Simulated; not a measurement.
# Si3C: how the settings move a single-point run, part 2 of 2

Aim: see which settings change the result for Si3C, by how much, and at what cost. The cell is built on a prototype (ordering on diamond) and needn't be the phase found in nature.

Reference level DFT, PBE, plane waves, PAW. The steps go on from the part before.

### 7 Variant: ecutwfc 200

Contents of input.yaml:

```yaml
crystal:
  lattice:
    - [3.4318102017, 0.0, 0.0]
    - [0.0, 3.4318102017, 0.0]
    - [0.0, 0.0, 5.0004336163]
  atoms:
    - { symbol: C, position: [0.0, 0.0, 0.0] }
    - { symbol: Si, position: [0.0, 0.5, 0.2031984776] }
    - { symbol: Si, position: [0.5, 0.5, 0.5] }
    - { symbol: Si, position: [0.5, 0.0, 0.7968015224] }
kpoints:
  mp_grid: { grid: [6, 6, 4] }
hamiltonian:
  xc: pbe
scf:
  occupations: { method: fermi_dirac, width: 0.02 }
  n_extra_bands: 5
output:
  forces: true
  stress: true
  eigenvalues: true
basis:
  ecutwfc: 200
```

The run is started by

```
dft run input.yaml --threads 4 --pin off --max-ram 3686MiB --backend cpu --events-out ev --progress --plain --runs-dir out
```

Standard output, cut to the lines that bear on the results:

```text
Warning: basis.ecutwfc = 200 eV is below the records' recommended 420 eV, and the density's cutoff is lower with it unless basis.ecutrho_ratio is high enough to keep the records' density cutoff: compare with a run at a higher cutoff
Warning: RAYON_NUM_THREADS=4 ignored (pool sized by the plan → 4); use --threads N
scf.n_extra_bands = 5 over 8 filled bands (N_el = 16.0): the run solves 13 bands
[...]
Pseudopotentials: kind: paw
Pseudopotential: C, paw, valence charge 4, recommended cutoff 420 eV (normal), C.paw
Pseudopotential: Si, paw, valence charge 4, recommended cutoff 420 eV (normal), Si.paw
Functional definition: PBE
[...]
Crystal: 4 atoms, lattice volume = 58.892 Å³
Basis set: ecut = 200 eV, 367 PW (Γ), exchange–correlation on 32×32×48 points (8 copies of the dense FFT grid, shifted against one another)
Bands: 13, of which v1, the nominal top of the filled ones, is band 8 counted from 1 (7 counted from 0)
Symmetry: 8 space group operations
[...]
SCF iter   1: F=—  HF=-2155.478569 eV  |F-HF|=—  |Δ(HF+E_count)|=         —  Δρ=2.62e-2  dr2=3.66e-1  ethr=1.77e-3  ⟨swp⟩=6.3  Hψ=2605  notcnv=0
[...]
SCF iter   7: F=-2155.406162 eV  HF=-2155.406162 eV  |F-HF|=1.66e-9  |Δ(HF+E_count)|=   2.35e-8  Δρ=3.69e-6  dr2=7.90e-9  ethr=6.25e-10  ⟨swp⟩=7.4  Hψ=1581  notcnv=0
[...]
SCF converged after 7 iterations
Free energy (F): -2155.406162 eV
[...]
E sigma→0 (E₀):  -2155.405543 eV
Entropy (-TS):   -0.001238 eV (-0.310 meV/atom)
Fermi energy:    8.499327 eV
[...]
--- Forces (eV/Å), atoms counted from 1 ---
  atom   1  C      0.00000000     0.00000000     0.00000000
  atom   2  Si     0.00000000    -0.00000000    -0.13081643
  atom   3  Si    -0.00000000     0.00000000     0.00000000
  atom   4  Si     0.00000000    -0.00000000     0.13081643
[...]
--- Stress (GPa, compression-positive) ---
        5.242538       0.000000       0.000000
        0.000000       5.242538       0.000000
        0.000000       0.000000       6.305068
  P = ⅓ Tr σ = 5.5967 GPa (55.967 kbar)
--- Band table (eV; the first three rows and the last of 30) ---
  k-point 0: bands = ["-6.3882", "-1.3006", "-0.1131", "4.1888", "4.1888", "7.5987", "7.7656", "8.7202", "8.7202", "9.7199", "11.8925", "11.8925", "11.9122"]
[...]
```

It took 0.72 s on 4 threads of an Arm CPU, shared host; peak memory 0.26 GiB.

Changing the cutoff moves the energy by +459.2 meV/atom, and the pressure goes from 1.7 to 5.6 GPa and the largest force goes from 0.28 to 0.13 eV/Å. The lower cutoff gives the higher energy: the smaller basis describes the state less well. The log warns that the cutoff is under what these potentials recommend, so the shift is basis error. Cost: 7 SCF cycles against 6, 0.72 s against 1.3 s.

### 8 Changing settings: mp_grid.grid [5, 5, 5]

Contents of input.yaml:

```yaml
crystal:
  lattice:
    - [3.4318102017, 0.0, 0.0]
    - [0.0, 3.4318102017, 0.0]
    - [0.0, 0.0, 5.0004336163]
  atoms:
    - { symbol: C, position: [0.0, 0.0, 0.0] }
    - { symbol: Si, position: [0.0, 0.5, 0.2031984776] }
    - { symbol: Si, position: [0.5, 0.5, 0.5] }
    - { symbol: Si, position: [0.5, 0.0, 0.7968015224] }
kpoints:
  mp_grid: { grid: [5, 5, 5] }
hamiltonian:
  xc: pbe
scf:
  occupations: { method: fermi_dirac, width: 0.02 }
  n_extra_bands: 5
output:
  forces: true
  stress: true
  eigenvalues: true
```

The run is started by

```
dft run input.yaml --threads 4 --pin off --max-ram 3686MiB --backend cpu --events-out ev --progress --plain --runs-dir out
```

Standard output:

```text
Warning: RAYON_NUM_THREADS=4 ignored (pool sized by the plan → 4); use --threads N
scf.n_extra_bands = 5 over 8 filled bands (N_el = 16.0): the run solves 13 bands
Engine: dft, aarch64-unknown-linux-gnu
[... 4 set-up lines as earlier in the session ...]
  parameter kappa = 0.804
  parameter beta = 0.06672455060314922
  exchange = pbe_x(kappa = kappa, mu = beta*pi^2/3)
  correlation = pbe_c(beta = beta)
Crystal: 4 atoms, lattice volume = 58.892 Å³
Basis set: ecut = 420 eV, 1141 PW (Γ), exchange–correlation on 48×48×72 points (8 copies of the dense FFT grid, shifted against one another)
Bands: 13, of which v1, the nominal top of the filled ones, is band 8 counted from 1 (7 counted from 0)
[... 2 set-up lines as earlier in the session ...]
k-points: 18 of 125 (time reversal used)
Non-local potential: C, projectors of the file, l = 0: 2, l = 1: 2, l = 2: 1
Non-local potential: Si, projectors of the file, l = 0: 2, l = 1: 2, l = 2: 2
PAW form: soft (Blöchl's): semilocal exchange-correlation on the pseudo side does not see the compensation charge
PAW one-centre angular grid: C, 110 points (default); XC on 64 Gauss nodes
PAW one-centre angular grid: Si, 110 points (default); XC on 64 Gauss nodes
Initial density: superposition of atomic densities (neutral atoms: chi_scale 0, normalization atom), corrected by the library's trained network
Initial wavefunctions: pseudopotential atomic-orbital guess
Functional: x = pbe(κ = 0.804, μ = 0.2195149727645171), c = pbe(β = 0.06672455060314922)
SCF iter   1: F=—  HF=-2157.213953 eV  |F-HF|=—  |Δ(HF+E_count)|=         —  Δρ=5.63e-3  dr2=4.81e-2  ethr=1.77e-3  ⟨swp⟩=6.8  Hψ=1678  notcnv=0
preconditioner: auto → none  [insulator: Δε(μ)=0.082 eV  Ē_g=9.629 eV  σ=0.020 eV  W_gap=0.69  n_scr=6 (ndim 8)  ℏωp=19.4 eV  f_vac=0.000  D(μ)=0.70/eV (n_scr^D=2)  ε∞_Penn≈5.0]
SCF iter   2: F=—  HF=-2157.202884 eV  |F-HF|=—  |Δ(HF+E_count)|=   1.11e-2  Δρ=1.53e-3  dr2=1.40e-3  ethr=3.01e-4  ⟨swp⟩=2.2  Hψ=450  notcnv=0  defer=12
SCF iter   3: F=—  HF=-2157.202775 eV  |F-HF|=—  |Δ(HF+E_count)|=   1.09e-4  Δρ=5.90e-4  dr2=1.54e-4  ethr=8.72e-6  ⟨swp⟩=2.4  Hψ=356  notcnv=0  defer=12
SCF iter   4: F=—  HF=-2157.202830 eV  |F-HF|=—  |Δ(HF+E_count)|=   5.45e-5  Δρ=1.23e-4  dr2=6.19e-6  ethr=9.62e-7  ⟨swp⟩=2.3  Hψ=367  notcnv=0  defer=12
SCF iter   5: F=—  HF=-2157.202816 eV  |F-HF|=—  |Δ(HF+E_count)|=   1.42e-5  Δρ=1.77e-5  dr2=1.70e-7  ethr=3.87e-8  ⟨swp⟩=2.4  Hψ=343  notcnv=0  defer=12
SCF iter   6: F=-2157.202816 eV  HF=-2157.202816 eV  |F-HF|=3.08e-9  |Δ(HF+E_count)|=   1.42e-7  Δρ=3.10e-6  dr2=3.52e-9  ethr=6.25e-10  ⟨swp⟩=7.4  Hψ=1191  notcnv=0
SCF 1 converged in 6 iterations: F = -2157.202816 eV  dr2 = 3.52e-9
SCF converged after 6 iterations
Free energy (F): -2157.202816 eV
Harris-Foulkes:  -2157.202816 eV  (|F-HF|=3.08e-9)
Internal energy: -2157.201872 eV  (E = F + TS)
E sigma→0 (E₀):  -2157.202344 eV
Entropy (-TS):   -0.000944 eV (-0.236 meV/atom)
Fermi energy:    8.574017 eV
--- Per-component energies (eV) ---
  E_band       = 35.292522
  E_kinetic    = 213.038293
  E_local      = -175.829314  (includes V_loc(G=0)·N_el)
  E_nonlocal   = 104.075154
  E_hartree    = 54.732143
  E_xc         = -214.951485
  E_vxc        = -201.658651  (∫ρ·V_xc dr)
  E_paw        = -1637.450882  (= ΣΔE_a)
  E_vpaw       = -13.797401  (= ΣTr[D̂ρ^β])
  E_aug_tail   = 0.000026  (compensation charges beyond the density's cutoff)
  E_ewald      = -500.815807
  E_smearing   = -0.000944  (= −TS)
  E_closure    = 0.000000  (closes the sum)
  Σ components = -2157.202816   (vs F -2157.202816, Δ=0.00e0)
--- Forces (eV/Å), atoms counted from 1 ---
  atom   1  C     -0.00000000     0.00000000     0.00000000
  atom   2  Si     0.00000000    -0.00000000    -0.10587721
  atom   3  Si    -0.00000000     0.00000000     0.00000000
  atom   4  Si     0.00000000    -0.00000000     0.10587721
  max |Σ_I F_I| component: 2.50e-16 eV/Å
--- Stress (GPa, compression-positive) ---
        2.143001       0.000000       0.000000
        0.000000       2.143001       0.000000
        0.000000       0.000000       1.592828
  P = ⅓ Tr σ = 1.9596 GPa (19.596 kbar)
--- Band table (eV; the first three rows and the last of 18) ---
  k-point 0: bands = ["-6.2654", "-1.2242", "-0.1507", "4.0682", "4.0682", "7.6059", "7.6349", "8.6348", "8.6348", "9.6613", "11.8139", "11.8139", "11.8298"]
  k-point 1: bands = ["-6.1345", "-2.3026", "1.1928", "4.1408", "4.1408", "6.6278", "8.2021", "8.2021", "8.2090", "9.9270", "11.3433", "12.4832", "12.4832"]
  k-point 2: bands = ["-5.8626", "-3.2667", "2.9400", "4.2736", "4.2736", "5.2163", "7.6460", "7.6460", "8.8128", "10.0042", "11.3514", "12.9200", "13.5936"]
  k-point 17: bands = ["-3.5445", "-0.5601", "0.1429", "1.1876", "2.9496", "3.4626", "4.2952", "5.0278", "10.4225", "11.4627", "12.3862", "12.8870", "14.3933"]
```

It took 0.99 s on 4 threads of an Arm CPU, shared host; peak memory 0.31 GiB.

Changing the k-point mesh moves the energy by +10.0 meV/atom, and the pressure goes from 1.7 to 2.0 GPa and the largest force goes from 0.28 to 0.11 eV/Å. Sampling errors of the energy have no fixed sign.

### 9 Comparison

This closing draws on all 2 parts.

| run | ending | energy change | pressure (GPa) | gap (eV) | force (eV/Å) | cycles | time |
| --- | --- | --- | --- | --- | --- | --- | --- |
| reference | converged | 0 | 1.7 | 0.00 | 0.28 | 6 | 1.3 s |
| 1: mixing.ndim 1 | converged | 0.0 meV/atom | 1.7 | 0.00 | 0.28 | 17 | 1.9 s |
| 2: dr2_threshold 1.0e-12 | converged | 0.0 meV/atom | 1.7 | 0.00 | 0.28 | 8 | 1.5 s |
| 3: ecutwfc 500 | converged | -0.8 meV/atom | 1.7 | 0.00 | 0.28 | 6 | 1.7 s |
| 4: ecutwfc 600 | converged | -0.9 meV/atom | 1.7 | 0.00 | 0.28 | 6 | 1.9 s |
| 5: ecutwfc 200 | converged | +459.2 meV/atom | 5.6 | 0.00 | 0.13 | 7 | 0.72 s |
| 6: mp_grid.grid [5, 5, 5] | converged | +10.0 meV/atom | 2.0 | 0.00 | 0.11 | 6 | 0.99 s |

Residual by cycle in the longest SCF loop of each run; runs are numbered as in the table. The quantity is the density residual dr2, in eV.

| cycle | reference | run 1 | run 2 | run 3 | run 4 | run 5 | run 6 |
| --- | --- | --- | --- | --- | --- | --- | --- |
| 1 | 0.0417 | 0.0417 | 0.0417 | 0.0413 | 0.0413 | 0.366 | 0.0481 |
| 2 | 0.0011 | 0.00218 | 0.0011 | 0.0011 | 0.0011 | 0.0291 | 0.0014 |
| 4 | 6.4e-6 | 2.3e-4 | 6.4e-6 | 6.1e-6 | 6.1e-6 | 5.3e-5 | 6.2e-6 |
| 5 | 1.2e-7 | 8.6e-5 | 1.2e-7 | 1.1e-7 | 1.2e-7 | 3.7e-6 | 1.7e-7 |
| 7 | - | 1.3e-5 | 3.7e-11 | - | - | 7.9e-9 | - |
| 8 | - | 5.4e-6 | 8.3e-13 | - | - | - | - |
| 10 | - | 9.7e-7 | - | - | - | - | - |
| 11 | - | 4.2e-7 | - | - | - | - | - |
| 13 | - | 8.3e-8 | - | - | - | - | - |
| 14 | - | 3.7e-8 | - | - | - | - | - |
| 16 | - | 7.8e-9 | - | - | - | - | - |
| 17 | - | 3.5e-9 | - | - | - | - | - |

Of the converged runs whose energies compare with the reference's, «ecutwfc 200» moves the energy most (+459.2 meV/atom). Run 5 ran under the cutoff that the potentials recommend, as the log warns, so basis error is mixed into its values, and swamps them where the cutoff is far short.
